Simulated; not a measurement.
# N on a two-dimensional sheet of Ge of the honeycomb type: a line through a two-coordinate scan

How does the energy of N on a two-dimensional sheet of Ge of the honeycomb type (2 atoms of substrate and one adsorbate in a 1 × 1 cell) vary with height of N3 above the plane of Ge1, at position of N3 along the first surface vector, from above Ge1 = 1.34 Å?

Computed with an electronic-structure code (DFT PBE+D3(BJ), scalar-relativistic, plane waves, PAW, unless a step's input says otherwise).

## Step 1: The starting structure

It takes space group P1 (No. 1, triclinic). The conventional cell has a = 4.023 Å, b = 4.023 Å, c = 17.684 Å, α = 90.00°, β = 90.00°, γ = 120.00°. Ge (site symmetry 1) has 1 N at 1.57 Å in its first shell of neighbours. Ge (site symmetry 1) has 1 N at 2.01 Å in its first shell of neighbours. N (site symmetry 1) has 2 Ge at 1.57 to 2.01 Å in its first shell of neighbours.

As a file:

```
CELL_PARAMETERS angstrom
4.02269 0.00000 0.00000
-2.01134 3.48375 0.00000
0.00000 0.00000 17.68426
ATOMIC_POSITIONS crystal
Ge 0.33333 0.66667 0.26488
Ge 0.66667 0.33333 0.22619
N 0.66667 0.66667 0.31069
```

This is the geometry of the first run shown, built on a cell relaxed beforehand with the same method.

## Step 2: The scan

Atoms count from 1 in the order of the input.

N is moved along a line over the surface and along the normal, above a rigid substrate.

- position of N3 along the first surface vector, from above Ge1: 6 values from 0.00 to 3.35 Å, periodic
- height of N3 above the plane of Ge1: 8 values from 0.39 to 3.67 Å

Nothing else is relaxed. Points are written as (first, second).

## Step 3: Grid point (1.34 Å, 0.81 Å)

A dipole layer in the vacuum cancels the field that periodic copies would set up if the slab's two faces differ.

File input.yaml:

```yaml
crystal:
  lattice:
    - [4.0226895311, 0.0, 0.0]
    - [-2.0113447656, 3.4837513255, 0.0]
    - [0.0, 0.0, 17.6842610258]
  atoms:
    - { symbol: Ge, position: [0.3333333333, 0.6666666667, 0.2648830516] }
    - { symbol: Ge, position: [0.6666666667, 0.3333333333, 0.2261898303] }
    - { symbol: "N", position: [0.6666666667, 0.6666666667, 0.3106864922], spin: 3.0 }
basis:
  ecutwfc: 420
kpoints:
  mp_grid: { grid: [9, 9, 1] }
hamiltonian:
  xc: pbe
  pseudopotentials: { kind: paw, paw: { folder: soft_1 } }
  dispersion: d3bj
scf:
  occupations: { method: gaussian, width: 0.1 }
output:
  forces: true
  eigenvalues: true
  populations: true
  write_density: true
  write_potential: true
  elf: true
  volumetric_format: npy
magnetization:
  spin_polarized: true
efield:
  axis: 3
  dipole_correction: true
  ramp_width: 0.04
```

The run is started by

```console
$ dft run input.yaml --threads 1 --pin off --max-ram 3072MiB --backend cpu --events-out ev --progress --plain --runs-dir out
```

The program printed:

```text
Warning: RAYON_NUM_THREADS=1 ignored (pool sized by the plan → 1); use --threads N
Engine: dft, aarch64-unknown-linux-gnu
Pseudopotentials: kind: paw
Pseudopotential: Ge, paw, valence charge 14, recommended cutoff 420 eV (normal), <dir>
Pseudopotential: N, paw, valence charge 5, recommended cutoff 420 eV (normal), <dir>
Functional definition: PBE
  parameter kappa = 0.804
  parameter beta = 0.06672455060314922
  exchange = pbe_x(kappa = kappa, mu = beta*pi^2/3)
  correlation = pbe_c(beta = beta)
Crystal: 3 atoms, lattice volume = 247.828 Å³
Basis set: ecut = 420 eV, 4895 PW (Γ), exchange–correlation on 54×54×240 points (8 copies of the dense FFT grid, shifted against one another)
Bands: 22, of which v1, the nominal top of the filled ones, is band 17 counted from 1 (16 counted from 0)
Symmetry: 1 space group operations
k-points: 41 of 81 (time reversal used)
Non-local potential: Ge, projectors of the file, l = 0: 2, l = 1: 2, l = 2: 3, l = 3: 1
Non-local potential: N, projectors of the file, l = 0: 2, l = 1: 2, l = 2: 1
PAW form: soft (Blöchl's): semilocal exchange-correlation on the pseudo side does not see the compensation charge
PAW one-centre angular grid: Ge, 590 points (default); XC on 64 Gauss nodes
PAW one-centre angular grid: N, 110 points (default); XC on 64 Gauss nodes
Initial density: superposition of atomic densities (neutral atoms: chi_scale 0, normalization atom)
Starting moments: Σ|m| = 3 μB on 1 of 3 sites
Initial wavefunctions: pseudopotential atomic-orbital guess
Functional: x = pbe(κ = 0.804, μ = 0.2195149727645171), c = pbe(β = 0.06672455060314922)
SCF iter   1: F=—  HF=-8970.042474 eV  |F-HF|=—  |Δ(HF+E_count)|=         —  Δρ=5.97e-2 (↑1.49e-2 ↓5.97e-2)  dr2=1.16e1  dr2_m=2.65e0  M=0.905 μB ∫|m|=1.140 μB  β_m=0.30  ethr=3.10e-3  p=0.000 e·Å  D=9.96e-7 V/Å  ΔV_dip=-0.00 eV  dr2_dipole=5.24e-1  V_vac-E_F(+/−)=6.61/6.61 eV  ⟨swp⟩=7.5  Hψ=10136  notcnv=0
efield: sawtooth ramp at fractional position 0.7484 (placed from the atoms, in the widest stretch of the axis that holds none; the zero of the levels goes with the place), width 0.0400; the density the first Hamiltonian is built on has a dipole p = 0.000 e·Å; the dipole correction subtracts the counter field D = 9.96e-7 V/Å, which shifts the + side's vacuum level by -0.00 eV against the − side's; the planar-averaged density in the ramp window peaks in size at 9.4e-7 e/Å³
preconditioner: auto → LDOS  [metal: Δε(μ)=0.046 eV  Ē_g=21.906 eV  σ=0.100 eV  W_gap=0.25  n_scr=40 (ndim 8)  ℏωp=13.5 eV  f_vac=0.710  D(μ)=0.85/eV (n_scr^D=4)]
spin=Collinear: LDOS preconditioning applied to the charge; magnetization (m = ρ↑ − ρ↓) channel mixes plain (no charge-response kernel on spin).
SCF iter   2: F=—  HF=-8969.500138 eV  |F-HF|=—  |Δ(HF+E_count)|=   5.42e-1  Δρ=3.66e-2 (↑1.37e-2 ↓3.66e-2)  dr2=3.44e0  dr2_m=1.29e0  M=0.856 μB ∫|m|=1.045 μB  β_m=0.30  ethr=3.10e-3  p=-0.022 e·Å  D=-1.62e-2 V/Å  ΔV_dip=0.29 eV  dr2_dipole=1.97e-1  V_vac-E_F(+/−)=6.22/5.93 eV  ⟨swp⟩=3.0  Hψ=3581  notcnv=0  defer=99  κ⁻¹=1.0e0(r=1)
SCF iter   3: F=—  HF=-8969.380081 eV  |F-HF|=—  |Δ(HF+E_count)|=   1.20e-1  Δρ=2.08e-2 (↑2.08e-2 ↓1.53e-2)  dr2=1.57e-1  dr2_m=7.04e-1  M=0.738 μB ∫|m|=0.923 μB  β_m=0.30  ethr=3.10e-3  p=-0.071 e·Å  D=-5.20e-2 V/Å  ΔV_dip=0.92 eV  dr2_dipole=7.91e-4  V_vac-E_F(+/−)=5.75/4.83 eV  ⟨swp⟩=3.5  Hψ=3454  notcnv=0  defer=100  κ⁻¹=7.7e-3(r=2)
SCF iter   4: F=—  HF=-8969.596159 eV  |F-HF|=—  |Δ(HF+E_count)|=   2.16e-1  Δρ=1.59e-2 (↑1.23e-2 ↓1.59e-2)  dr2=1.42e-1  dr2_m=4.42e-1  M=0.680 μB ∫|m|=0.832 μB  β_m=0.30  ethr=4.76e-4  p=-0.072 e·Å  D=-5.28e-2 V/Å  ΔV_dip=0.93 eV  dr2_dipole=1.08e-2  V_vac-E_F(+/−)=5.88/4.95 eV  ⟨swp⟩=2.6  Hψ=3222  notcnv=0  defer=101  κ⁻¹=2.3e-3(r=3)
SCF iter   5: F=—  HF=-8969.716866 eV  |F-HF|=—  |Δ(HF+E_count)|=   1.21e-1  Δρ=1.13e-2 (↑1.13e-2 ↓1.10e-2)  dr2=4.75e-3  dr2_m=2.83e-1  M=0.574 μB ∫|m|=0.717 μB  β_m=0.30  ethr=4.29e-4  p=-0.091 e·Å  D=-6.62e-2 V/Å  ΔV_dip=1.17 eV  dr2_dipole=7.44e-5  V_vac-E_F(+/−)=5.82/4.65 eV  ⟨swp⟩=2.4  Hψ=2308  notcnv=0  defer=101  κ⁻¹=8.7e-5(r=4)
SCF iter   6: F=—  HF=-8969.800866 eV  |F-HF|=—  |Δ(HF+E_count)|=   8.40e-2  Δρ=9.13e-3 (↑9.01e-3 ↓9.13e-3)  dr2=7.30e-4  dr2_m=1.87e-1  M=0.505 μB ∫|m|=0.631 μB  β_m=0.30  ethr=1.44e-5  p=-0.095 e·Å  D=-6.95e-2 V/Å  ΔV_dip=1.23 eV  dr2_dipole=1.27e-5  V_vac-E_F(+/−)=5.80/4.57 eV  ⟨swp⟩=2.2  Hψ=2784  notcnv=0  defer=101  κ⁻¹=1.2e-5(r=5)
SCF iter   7: F=—  HF=-8969.854119 eV  |F-HF|=—  |Δ(HF+E_count)|=   5.33e-2  Δρ=7.45e-3 (↑7.37e-3 ↓7.45e-3)  dr2=5.44e-4  dr2_m=1.25e-1  M=0.448 μB ∫|m|=0.558 μB  β_m=0.30  ethr=2.21e-6  p=-0.096 e·Å  D=-7.02e-2 V/Å  ΔV_dip=1.24 eV  dr2_dipole=1.58e-5  V_vac-E_F(+/−)=5.80/4.56 eV  ⟨swp⟩=3.0  Hψ=3351  notcnv=0  defer=101  κ⁻¹=7.4e-6(r=6)
SCF iter   8: F=—  HF=-8969.889290 eV  |F-HF|=—  |Δ(HF+E_count)|=   3.52e-2  Δρ=6.12e-3 (↑6.03e-3 ↓6.12e-3)  dr2=1.53e-4  dr2_m=8.38e-2  M=0.400 μB ∫|m|=0.496 μB  β_m=0.64  ethr=1.65e-6  p=-0.098 e·Å  D=-7.13e-2 V/Å  ΔV_dip=1.26 eV  dr2_dipole=3.64e-6  V_vac-E_F(+/−)=5.80/4.54 eV  ⟨swp⟩=3.0  Hψ=3321  notcnv=0  defer=101
Mixer restart at iter 8: flushing history
spin-set hold released at iteration 8 (site moments contracting): the magnetisation degrees of freedom join the quasi-Newton model from the next iteration; the mixer history was flushed
SCF iter   9: F=—  HF=-8969.930209 eV  |F-HF|=—  |Δ(HF+E_count)|=   4.09e-2  Δρ=3.75e-3 (↑3.74e-3 ↓3.75e-3)  dr2=3.94e-4  dr2_m=3.18e-2  M=0.311 μB ∫|m|=0.383 μB  β_m=0.57  ethr=4.62e-7  p=-0.098 e·Å  D=-7.13e-2 V/Å  ΔV_dip=1.26 eV  dr2_dipole=5.25e-6  V_vac-E_F(+/−)=5.80/4.53 eV  ⟨swp⟩=3.4  Hψ=3704  notcnv=0  defer=101
density mixer auto → msr1: a metal under ldos (density of states about μ 0.60 of a free-electron gas's, 40 screened modes)
SCF iter  10: F=—  HF=-8969.963236 eV  |F-HF|=—  |Δ(HF+E_count)|=   3.30e-2  Δρ=7.38e-4 (↑7.38e-4 ↓6.07e-4)  dr2=3.19e-4  dr2_m=9.77e-4  M=0.162 μB ∫|m|=0.182 μB  β_m=0.78  ethr=4.62e-7  p=-0.098 e·Å  D=-7.15e-2 V/Å  ΔV_dip=1.26 eV  dr2_dipole=2.70e-5  V_vac-E_F(+/−)=5.75/4.49 eV  ⟨swp⟩=4.1  Hψ=4246  notcnv=0  defer=100
SCF iter  11: F=—  HF=-8969.968853 eV  |F-HF|=—  |Δ(HF+E_count)|=   5.62e-3  Δρ=4.00e-4 (↑4.00e-4 ↓3.55e-4)  dr2=2.24e-4  dr2_m=2.82e-4  M=0.121 μB ∫|m|=0.129 μB  β_m=0.78  ethr=4.62e-7  p=-0.097 e·Å  D=-7.05e-2 V/Å  ΔV_dip=1.25 eV  dr2_dipole=7.48e-6  V_vac-E_F(+/−)=5.74/4.49 eV  ⟨swp⟩=3.0  Hψ=3825  notcnv=0  defer=95
SCF iter  12: F=—  HF=-8969.969392 eV  |F-HF|=—  |Δ(HF+E_count)|=   5.38e-4  Δρ=2.48e-4 (↑2.48e-4 ↓2.26e-4)  dr2=1.01e-5  dr2_m=1.26e-4  M=0.096 μB ∫|m|=0.102 μB  β_m=0.89  ethr=4.62e-7  p=-0.097 e·Å  D=-7.07e-2 V/Å  ΔV_dip=1.25 eV  dr2_dipole=9.65e-7  V_vac-E_F(+/−)=5.74/4.49 eV  ⟨swp⟩=2.3  Hψ=3115  notcnv=0  defer=95
SCF iter  13: F=—  HF=-8969.969827 eV  |F-HF|=—  |Δ(HF+E_count)|=   4.36e-4  Δρ=1.41e-4 (↑1.19e-4 ↓1.41e-4)  dr2=1.01e-5  dr2_m=3.57e-5  M=0.061 μB ∫|m|=0.064 μB  β_m=0.94  ethr=3.07e-8  p=-0.096 e·Å  D=-7.05e-2 V/Å  ΔV_dip=1.25 eV  dr2_dipole=1.89e-8  V_vac-E_F(+/−)=5.73/4.49 eV  ⟨swp⟩=3.1  Hψ=3734  notcnv=0  defer=95
SCF iter  14: F=—  HF=-8969.969994 eV  |F-HF|=—  |Δ(HF+E_count)|=   1.67e-4  Δρ=7.19e-5 (↑6.43e-5 ↓7.19e-5)  dr2=9.78e-6  dr2_m=8.46e-6  M=0.031 μB ∫|m|=0.032 μB  β_m=0.87  ethr=3.05e-8  p=-0.096 e·Å  D=-7.04e-2 V/Å  ΔV_dip=1.24 eV  dr2_dipole=3.93e-7  V_vac-E_F(+/−)=5.73/4.49 eV  ⟨swp⟩=3.0  Hψ=3644  notcnv=0  defer=95
SCF iter  15: F=—  HF=-8969.970027 eV  |F-HF|=—  |Δ(HF+E_count)|=   3.27e-5  Δρ=3.60e-5 (↑2.80e-5 ↓3.60e-5)  dr2=2.36e-6  dr2_m=1.95e-6  M=0.014 μB ∫|m|=0.014 μB  β_m=0.94  ethr=2.96e-8  p=-0.096 e·Å  D=-7.04e-2 V/Å  ΔV_dip=1.24 eV  dr2_dipole=1.24e-7  V_vac-E_F(+/−)=5.73/4.49 eV  ⟨swp⟩=3.0  Hψ=3312  notcnv=0  defer=95
SCF iter  16: F=—  HF=-8969.970038 eV  |F-HF|=—  |Δ(HF+E_count)|=   1.12e-5  Δρ=1.46e-5 (↑9.88e-6 ↓1.46e-5)  dr2=1.35e-6  dr2_m=1.61e-7  M=0.004 μB ∫|m|=0.004 μB  β_m=0.85  ethr=7.15e-9  p=-0.096 e·Å  D=-7.04e-2 V/Å  ΔV_dip=1.24 eV  dr2_dipole=1.41e-7  V_vac-E_F(+/−)=5.73/4.49 eV  ⟨swp⟩=3.0  Hψ=3498  notcnv=0  defer=95
SCF iter  17: F=—  HF=-8969.970040 eV  |F-HF|=—  |Δ(HF+E_count)|=   2.65e-6  Δρ=3.63e-6 (↑3.63e-6 ↓3.14e-6)  dr2=2.33e-7  dr2_m=2.28e-9  M=-0.000 μB ∫|m|=0.000 μB  β_m=0.82  ethr=4.08e-9  p=-0.096 e·Å  D=-7.04e-2 V/Å  ΔV_dip=1.25 eV  dr2_dipole=2.58e-8  V_vac-E_F(+/−)=5.73/4.48 eV  ⟨swp⟩=2.3  Hψ=3111  notcnv=0  defer=95
SCF iter  18: F=—  HF=-8969.970041 eV  |F-HF|=—  |Δ(HF+E_count)|=   2.61e-7  Δρ=1.55e-6 (↑1.55e-6 ↓1.35e-6)  dr2=3.06e-8  dr2_m=1.59e-9  M=0.000 μB ∫|m|=0.000 μB  β_m=0.86  ethr=3.03e-10  p=-0.096 e·Å  D=-7.05e-2 V/Å  ΔV_dip=1.25 eV  dr2_dipole=3.69e-9  V_vac-E_F(+/−)=5.73/4.48 eV  ⟨swp⟩=17.8  Hψ=14623  notcnv=0
SCF iter  19: F=—  HF=-8969.970041 eV  |F-HF|=—  |Δ(HF+E_count)|=   6.96e-8  Δρ=8.18e-7 (↑5.46e-7 ↓8.18e-7)  dr2=2.54e-9  dr2_m=7.06e-10  M=0.000 μB ∫|m|=0.000 μB  β_m=0.83  ethr=9.26e-11  p=-0.096 e·Å  D=-7.05e-2 V/Å  ΔV_dip=1.25 eV  dr2_dipole=2.22e-10  V_vac-E_F(+/−)=5.73/4.48 eV  ⟨swp⟩=10.9  Hψ=11325  notcnv=0
SCF iter  20: F=—  HF=-8969.970041 eV  |F-HF|=—  |Δ(HF+E_count)|=   2.89e-8  Δρ=2.91e-7 (↑2.12e-7 ↓2.91e-7)  dr2=1.64e-10  dr2_m=9.76e-11  M=0.000 μB ∫|m|=0.000 μB  β_m=0.74  ethr=7.69e-12  p=-0.096 e·Å  D=-7.05e-2 V/Å  ΔV_dip=1.25 eV  dr2_dipole=5.54e-12  V_vac-E_F(+/−)=5.73/4.48 eV  ⟨swp⟩=10.1  Hψ=11223  notcnv=0
SCF iter  21: F=-8969.970041 eV  HF=-8969.970041 eV  |F-HF|=1.37e-9  |Δ(HF+E_count)|=   5.67e-9  Δρ=1.01e-7 (↑7.84e-8 ↓1.01e-7)  dr2=3.55e-11  dr2_m=1.08e-11  M=0.000 μB ∫|m|=0.000 μB  ethr=1.00e-12  p=-0.096 e·Å  D=-7.05e-2 V/Å  ΔV_dip=1.25 eV  dr2_dipole=1.22e-12  V_vac-E_F(+/−)=5.73/4.48 eV  ⟨swp⟩=9.5  Hψ=10234  notcnv=0
SCF 1 converged in 21 iterations: F = -8969.970041 eV  dr2 = 3.55e-11
WARN: the starting moments were not kept: the SCF closed with an absolute magnetisation of 1.1e-5 μB, where they sum to 3 μB in size (1 site). That is at most 0.1 of that sum. Measured as dr2_m measures the in/out step, that magnetisation stands 3.7e-11 eV from none, at or under the dr2_threshold of 1.0e-7 eV: it is no larger than a step whose dr2_m would equal this threshold. The system may hold no moment; this SCF shows only that its start led to no more than that. To try another start: raise the starting moments (crystal.atoms[].spin, magnetization.per_species, magnetization.initial_magnetization, or on a non-collinear deck that types none of these the spinor_matrix: blocks that start its atoms; where the total moment is fixed, keep their sum and leave initial_magnetization as it is; typed ones take the place of any that the run laid by itself, positive ones on a crystal's lanthanoids without a Hubbard term where scf.initial_density.shell_occupations: [] is typed) or, if the notice of its spin-set hold's release reads "site moments contracting" or "site moments show no strong build", lengthen the hold (scf.mixing.spin_hold: { on: { confirm: 4 } }). Each may lead to a state that holds a moment. A second SCF, from the converged charge density, with the starting moments and any scf.initial_density.shell_occupations laid on it anew, would have followed, and was not run: the deck does not ask for one (magnetization.retry_lost_moments is false, the default). To let it run, set magnetization.retry_lost_moments: true and run the deck again, where that key's refused combinations let it; where memory then withholds it, that run's warning says so.
WARN: The output density's exchange-correlation potential varies sharply where the density is thin. Do not read a vacuum level from v_tot or v_xc, or from such a field of the output density. On a cell that repeats whose density bears no net charge and no dipole along the vacuum's axis use v_es (v_loc + v_h of the components); under efield.dipole_correction with no amplitude use v_es + v_field, which holds any external_charges[].barrier, or the levels of the report's work_function block, which leave it out; under a non-zero efield.amplitude the vacuum is tilted and has no level; on a cell that repeats and bears such a dipole with no correction it is tilted too, and efield.dipole_correction with no amplitude gives each side of its ramp a level where efield: is served; in a cell that repeats whose density bears a net charge (total_charge, or a fill off its count) it is curved and has none; of a slab under crystal.periodic whose density bears no net charge use v_es, which has a level on each side, short of where the two are joined; of another it falls or rises all the way out and has none; of a slab beside external_charges read slab_vacuum_level instead, which it has where they leave it neutral. The grid or the basis barely resolves most such structure, and the values can differ between equally converged runs; as a rule a tighter scf.convergence.dr2_threshold does not remove it. Where the density itself ripples (under the LDA too) a higher basis.ecutwfc lessens it. The files hold the spikes' plane waves up to the density's cutoff. Files: v_tot_of_output_density and the like, and their columns of v_z.tsv (output.write_potential); v_xc_of_output_density and the like, and their columns of v_comp_z.tsv (output.write_potential_components). Measured: with its Gaussian average of σ = 0.25 Å subtracted twice, the exchange-correlation potential is over 0.1 eV at 2 of the grid points where the equally averaged density (valence and model cores) is under 1e-3 e/Å³, and 0.105 eV at the most among them, at an averaged density of 9.3e-4 e/Å³. The input density's (outcome.potential() and, of a run that writes arrays, v_tot and v_xc) is over 0.1 eV, so measured, at 2 points of its own thin density, 0.105 eV at the most. See output.write_potential in the manual, Limitations
SCF converged after 21 iterations
Magnetization: 0.0000 μB (16.5000 up, 16.5000 down)
Absolute magnetization: 0.0000 μB (∫|ρ↑−ρ↓|, with the PAW one-centre terms)
Spin contamination: 0.0000 ħ² per cell (⟨S²⟩ above its minimum at these occupations)
Per-site moments (μB) at R_I (Å): [(1.6832295630738835e-7, 0.6462051070615248), (7.539145927733898e-7, 0.8281721585473999), (3.4181709110129856e-6, 0.6462051070615248)]
Free energy (F): -8969.970041 eV
Harris-Foulkes:  -8969.970041 eV  (|F-HF|=1.37e-9)
Internal energy: -8969.959551 eV  (E = F + TS)
E sigma→0 (E₀):  -8969.964796 eV
Entropy (-TS):   -0.010490 eV (-3.497 meV/atom)
Fermi energy:    -2.310166 eV
Dipole field:    D = -0.070460 V/Å  (p = -0.096501 e·Å, saw-weighted, corrected)
Work function:   Φ+ = 5.7303 eV   Φ− = 4.4843 eV
Levels:          The Fermi level and band energies are counted from a zero that moves with the ramp; work functions are not
--- Per-component energies (eV) ---
  E_band       = -653.510002
  E_kinetic    = 314.759956
  E_local      = -20049.202677  (includes V_loc(G=0)·N_el)
  E_nonlocal   = 471.157205
  E_hartree    = 9705.871697
  E_xc         = -202.939461
  E_vxc        = -205.273562  (∫ρ·V_xc dr)
  E_paw        = -4150.816547  (= ΣΔE_a)
  E_vpaw       = -596.166387  (= ΣTr[D̂ρ^β])
  E_aug_tail   = 0.000852  (compensation charges beyond the density's cutoff)
  E_efield     = 0.003400  (sawtooth field / dipole correction)
  E_vefield    = -0.529004  (∫n·V_field dr)
  E_ewald      = 4941.581757
  E_disp       = -0.375734  (pairwise vdW)
  E_smearing   = -0.010490  (= −TS)
  E_closure    = 0.000000  (closes the sum)
  Σ components = -8969.970041   (vs F -8969.970041, Δ=0.00e0)
--- Forces (eV/Å), atoms counted from 1 ---
  atom   1  Ge    -8.87136239     0.62111140    -3.65050895
  atom   2  Ge     0.56895424     0.16415510    -0.70081288
  atom   3  N      8.30241071    -0.78526693     4.35132325
  max |Σ_I F_I| component: 2.56e-6 eV/Å
--- Band table (eV; the first three rows and the last of 82) ---
  k-point 0 ↑: bands = ["-27.5933", "-27.3039", "-27.2295", "-27.1844", "-27.1495", "-26.9187", "-26.8971", "-26.8548", "-26.8411", "-26.8188", "-18.6723", "-11.5169", "-7.2388", "-6.0380", "-4.9245", "-3.9135", "-2.6948", "-0.5809", "0.7376", "1.1780", "1.8823", "2.8810"]
  k-point 1 ↑: bands = ["-27.5930", "-27.3063", "-27.2280", "-27.1862", "-27.1498", "-26.9175", "-26.9007", "-26.8534", "-26.8377", "-26.8171", "-18.6219", "-11.4920", "-7.4596", "-6.1461", "-5.0459", "-4.1375", "-2.6279", "-0.3257", "0.8810", "1.3486", "2.0524", "2.9519"]
  k-point 2 ↑: bands = ["-27.5922", "-27.3104", "-27.2292", "-27.1881", "-27.1511", "-26.9161", "-26.9035", "-26.8522", "-26.8321", "-26.8119", "-18.4889", "-11.4285", "-8.0195", "-6.3550", "-5.4897", "-4.3947", "-2.2523", "-0.3421", "1.0227", "1.8349", "2.8881", "3.2475"]
  k-point 40 ↓: bands = ["-27.6012", "-27.3129", "-27.2268", "-27.1957", "-27.1321", "-26.9151", "-26.8883", "-26.8507", "-26.8289", "-26.8120", "-18.2678", "-11.4344", "-9.3494", "-6.7403", "-5.0189", "-4.4240", "-2.7044", "0.3109", "1.4176", "2.8346", "3.3148", "4.3043"]
--- Löwdin populations: 3 sites ---
  site symbol       q [e]    m [muB]
     0     Ge     13.3702     0.0000
     1     Ge     13.8219     0.0000
     2      N      5.6049     0.0000
  spilling = 0.006151 (of n_electrons = 33.000000)
```

Wall time 1.7 min (1 thread of Arm Neoverse V1, shared host); peak memory 0.62 GiB.

From the log: work function 5.73 eV (top face), 4.48 eV (bottom face); dipole along +c -0.097 e·Å per cell.

By site:

```csv
atom,Löwdin electrons
Ge1,13.37
Ge2,13.82
N3,5.60
```

The Löwdin counts miss 0.20 of the 33 electrons, which the atomic orbitals do not span, so they are no charges.

Density in a lattice plane of the grid's cell (edges 4.02 and 17.68 Å, at 0.667 of the third edge), which holds Ge and N.

Values in e/Å³, 12 rows by 6 columns:
```
 0.00  0.00  0.00  0.00  0.00  0.00
 0.00  0.00  0.00  0.00  0.00  0.00
 0.00  0.00  0.00  0.00  0.00  0.00
 0.00  0.00  0.00  0.00  0.00  0.00
 0.00  0.00  0.00  0.00  0.00  0.00
 0.00  0.00  0.00  0.00  0.00  0.00
 0.00  0.00  0.00  0.00  0.00  0.00
 0.08  0.08  0.20  0.87  2.80  0.78
 0.25  1.24 25.10  1.23  0.46  0.27
 0.05  0.04  0.04  0.04  0.06  0.07
 0.00  0.00  0.00  0.00  0.00  0.00
 0.00  0.00  0.00  0.00  0.00  0.00
```
Columns run along the first of these edges and rows up along the second, over one cell in 6 and 12 even steps from the bottom left corner. Atoms in the plane (fractional): Ge at (0.33, 0.26), N at (0.67, 0.31).

ELF in the same plane.

Ten even steps from '0' (0.00) to '9' (0.86):
```
000000
000000
000000
000000
000000
000000
000000
000000
000000
000000
000000
000243
113899
143819
453353
464355
200156
000012
000000
000000
```
Columns run along the first of these edges and rows up along the second, over one cell in 6 and 20 even steps from the bottom left corner. Atoms in the plane (fractional): Ge at (0.33, 0.26), N at (0.67, 0.31).

Both are smooth fields of the valence electrons: close to the nuclei they are not physical.

Outside the cores ELF peaks at 0.91 beside N, off the lines to its neighbours, 0.7 Å from N; 0.87 beside Ge, off the lines to its neighbours, 1.5 Å from Ge; 0.76 on the Ge–Ge line, 1.1 Å from Ge.

(Part 1 of 4 ends here.)
